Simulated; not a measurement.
This script for a geometry optimisation of CH₆AsNO, SMILES N[AsH]CO with the program through its Python package holds a mistake.

`opt_ch6asno.py`
```python
"""Relax the CH6AsNO molecule."""

import itertools

import dft
from ase.data import atomic_numbers, covalent_radii
import numpy as np

geometry_ang = [
    ("N", (-1.0178, 1.4397, 0.2481)),
    ("As", (0.7724, 1.0798, -0.0441)),
    ("C", (0.4521, -0.8721, -0.0317)),
    ("O", (-0.1043, -1.2665, -1.1854)),
    ("H", (-1.3899, 0.9401, 1.0531)),
    ("H", (-1.5921, 1.1378, -0.5916)),
    ("H", (1.1231, 1.1275, 1.4914)),
    ("H", (1.5033, -1.3755, 0.0608)),
    ("H", (-0.1262, -1.13, 0.9063)),
    ("H", (0.4624, -1.1319, -1.904)),
]
molecule = dft.Crystal.molecule()
for symbol, xyz in geometry_ang:
    molecule = molecule.atom(symbol, xyz)

setup = molecule.calculation().basis(gaussian="def2-SVP").functional("PBE")
symbols = [site.symbol for site in molecule.cartesian_sites]
start = np.array([site.position_ang for site in molecule.cartesian_sites], dtype=float)
def progress(event):
    if event["event"] == "relax_step":
        row = event["data"]
        print(f"step {row['step']:3d}  E = {row['lagrangian_ev']:.6f} eV  largest force component {row['allowed_force_max_ev_ang']:.4f} eV/A")


summary = setup.relax(force_tolerance=0.01, max_steps=30).session().execute(on_event=progress).report
end = np.array(summary["positions_ang"])

print(f"E = {summary['free_energy_ev']:.6f} eV = {summary['free_energy_ev'] / 27.211386246:.7f} Ha")
print("converged:", summary["converged"], " doubts:", summary["published_state_doubts"] or "none")

# pairs closer than 1.2 times the sum of covalent radii, before or after
radius = [covalent_radii[atomic_numbers[s]] for s in symbols]
span = lambda where, i, j: np.linalg.norm(where[i] - where[j])
bonded = [(i, j) for i, j in itertools.combinations(range(len(symbols)), 2) if min(span(start, i, j), span(end, i, j)) < 1.2 * (radius[i] + radius[j])]
print("pair        before    after (A)")
for i, j in bonded:
    print(f"{symbols[i]}{i}-{symbols[j]}{j}".ljust(10), f"{span(start, i, j):8.4f} {span(end, i, j):8.4f}")
```

```console
$ python opt_ch6asno.py
Traceback (most recent call last):
  File "opt_ch6asno.py", line 34, in <module>
    summary = setup.relax(force_tolerance=0.01, max_steps=30).session().execute(on_event=progress).report
              ^^^^^^^^^^^^^^^^^^^^^^^^^^^^^^^^^^^^^^^^^^^^^^^^^^^^^^^^^^^^^^^^^
AttributeError: 'dft.Session' object has no attribute 'execute'
```

Find the fault and give the corrected script.

The fault: a session has to be planned before it's executed. The cap on steps that the faulty run carried goes too. The change:

```diff
--- before
+++ after
@@ -33,3 +33,3 @@
 
-summary = setup.relax(force_tolerance=0.01, max_steps=30).session().execute(on_event=progress).report
+summary = setup.relax(force_tolerance=0.01).session().plan().execute(on_event=progress).report
 end = np.array(summary["positions_ang"])
```

With that change:

```console
$ python opt_ch6asno.py
step   1  E = -65486.362880 eV  largest force component 3.9050 eV/A
step   2  E = -65486.735984 eV  largest force component 1.1469 eV/A
step   3  E = -65486.821024 eV  largest force component 0.3628 eV/A
step   4  E = -65486.829860 eV  largest force component 0.1669 eV/A
step   5  E = -65486.833199 eV  largest force component 0.1561 eV/A
step   6  E = -65486.835222 eV  largest force component 0.1188 eV/A
step   7  E = -65486.837319 eV  largest force component 0.0598 eV/A
step   8  E = -65486.838827 eV  largest force component 0.0314 eV/A
step   9  E = -65486.839255 eV  largest force component 0.0380 eV/A
step  10  E = -65486.839517 eV  largest force component 0.0226 eV/A
step  11  E = -65486.839421 eV  largest force component 0.0694 eV/A
step  12  E = -65486.839583 eV  largest force component 0.0105 eV/A
step  13  E = -65486.839604 eV  largest force component 0.0041 eV/A
E = -65486.839635 eV = -2406.5969680 Ha
converged: True  doubts: none
pair        before    after (A)
N0-As1       1.8492   1.8761
N0-H4        1.0179   1.0294
N0-H5        1.0612   1.0278
As1-C2       1.9780   2.0240
As1-H6       1.5758   1.5465
C2-O3        1.3402   1.4121
C2-H7        1.1692   1.1198
C2-H8        1.1317   1.1103
O3-H9        0.9250   0.9754
```

Notes:
- Total energies depend on the basis set; only differences at equal settings carry meaning.
- The end point is the stationary point reached from this start; no frequency run checks that it is a minimum, and the basis set is modest.
- It ran for 82 s on 1 thread of Arm Neoverse N1 (shared host), peak memory 0.22 GiB.
